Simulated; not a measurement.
Working through energies of removing a hydrogen of C₂H₄BrFSi, SMILES FC1C[SiH]1Br

With the Python package of the program (0.2.0).

The cells in order, each with its output:

In [1]:
```python
import dft as az
```

In [2]:
```python
def energy_of(molecule, charge=0, unpaired=0):
    calc = (
        molecule.calculation()
        .basis(gaussian='6-31G*')  # atom-centred Gaussian functions
        .functional('b3lyp')
    )
    if charge:
        calc = calc.charge(charge)
    if unpaired:
        calc = calc.spin('collinear', total=unpaired)
    return calc.run(threads=1, backend='cpu').report['free_energy_ev']
```

In [3]:
```python
def without(molecule, index):
    rest = az.Crystal.molecule()
    for i, site in enumerate(molecule.cartesian_sites):
        if i != index:
            rest = rest.atom(site.symbol, site.position_ang)
    return rest
```

In [4]:
```python
geometry_ang = [
    ('F', (-0.7173, -1.3016, 1.5823)),
    ('C', (-0.1907, -0.1558, 0.9633)),
    ('C', (0.7732, -0.4286, -0.1118)),
    ('Si', (-0.763, 0.4247, -0.6291)),
    ('Br', (-0.3195, 2.4665, -1.2061)),
    ('H', (0.0434, 0.5985, 1.7204)),
    ('H', (0.9165, -1.4353, -0.4727)),
    ('H', (1.7075, 0.2271, -0.2021)),
    ('H', (-1.3615, -0.4417, -1.6612)),
]
c2h4brfsi = az.Crystal.molecule()
for symbol, xyz in geometry_ang:
    c2h4brfsi = c2h4brfsi.atom(symbol, xyz)
```

In [5]:
```python
whole = energy_of(c2h4brfsi, 0)
hydrogen = energy_of(az.Crystal.molecule().atom('H', (0, 0, 0)), 0, 1)
print(f'E(molecule) = {whole:.5f} eV, E(H) = {hydrogen:.5f} eV')
for index in [5, 7, 8]:
    radical = energy_of(without(c2h4brfsi, index), 0, 1)
    print(f'H{index}: homolysis {23.060548 * (radical + hydrogen - whole):.1f} kcal/mol')
    anion = energy_of(without(c2h4brfsi, index), -1)
    print(f'H{index}: loss of a proton {23.060548 * (anion - whole):.1f} kcal/mol')
```
```text
E(molecule) = -82771.60312 eV, E(H) = -13.61312 eV
H5: homolysis 101.3 kcal/mol
H5: loss of a proton 397.2 kcal/mol
H7: homolysis 106.7 kcal/mol
H7: loss of a proton 395.0 kcal/mol
H8: homolysis 86.7 kcal/mol
H8: loss of a proton 361.6 kcal/mol
```

Total energies depend on the basis set; only differences at equal settings carry meaning. The geometry is a force-field or estimated start, not a minimum of this method, and the basis set is short of its limit. All parts are taken at fixed geometry, without zero-point energy. b3lyp holds the VWN-RPA fit, as in Gaussian; the form of ORCA and Turbomole is b3lyp5. The spin-orbit lowering of heavy atoms is left out. Anions want diffuse functions, which this basis lacks. Hardware and time: 40 s on 1 thread of Arm Neoverse V2 (shared host), peak memory 0.39 GiB.
